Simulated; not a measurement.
TmGa3Hg3As2N4, 13 atoms in the cell. The typed cell holds 13 atoms: a = 3.363 Å, b = 8.241 Å, c = 9.982 Å, α = 105.61°, β = 91.80°, γ = 90.18°. The cell was built by a generator and needn't be a form met in nature.

* Program: an electronic-structure code
* Task: band structure
* Functional: LDA
* Potentials or basis: all-electron LAPW, scalar-relativistic
* Cutoff: 391 eV (chosen from the basis error)
* Basis error allowed: 0.003 eV/atom
* k mesh: 6 × 3 × 2
* Occupations: fermi-dirac, width 0.05 eV
* Spin: collinear spin, ferromagnetic start
* Starting moments: [2.0, 0.0, 0.0, 0.0, 0.0, 0.0, 0.0, 0.0, 0.0, 0.0, 0.0, 0.0, 0.0] μB

Potentials or basis: all-electron LAPW, scalar-relativistic.

Run with:

```sh
$ dft run input.yaml --threads 8 --pin off --max-ram 24576MiB --backend cpu --events-out ev --progress --plain --runs-dir out
```

Hardware: 8 threads of Arm Neoverse V2, on a shared host.

Q: Estimate the wall time of this run.

A: It took 19 min on 8 threads of Arm Neoverse V2 (shared host), peak memory 6.1 GiB. Counts: scf iterations 36, plane waves 4689, k points 20, bands 188.
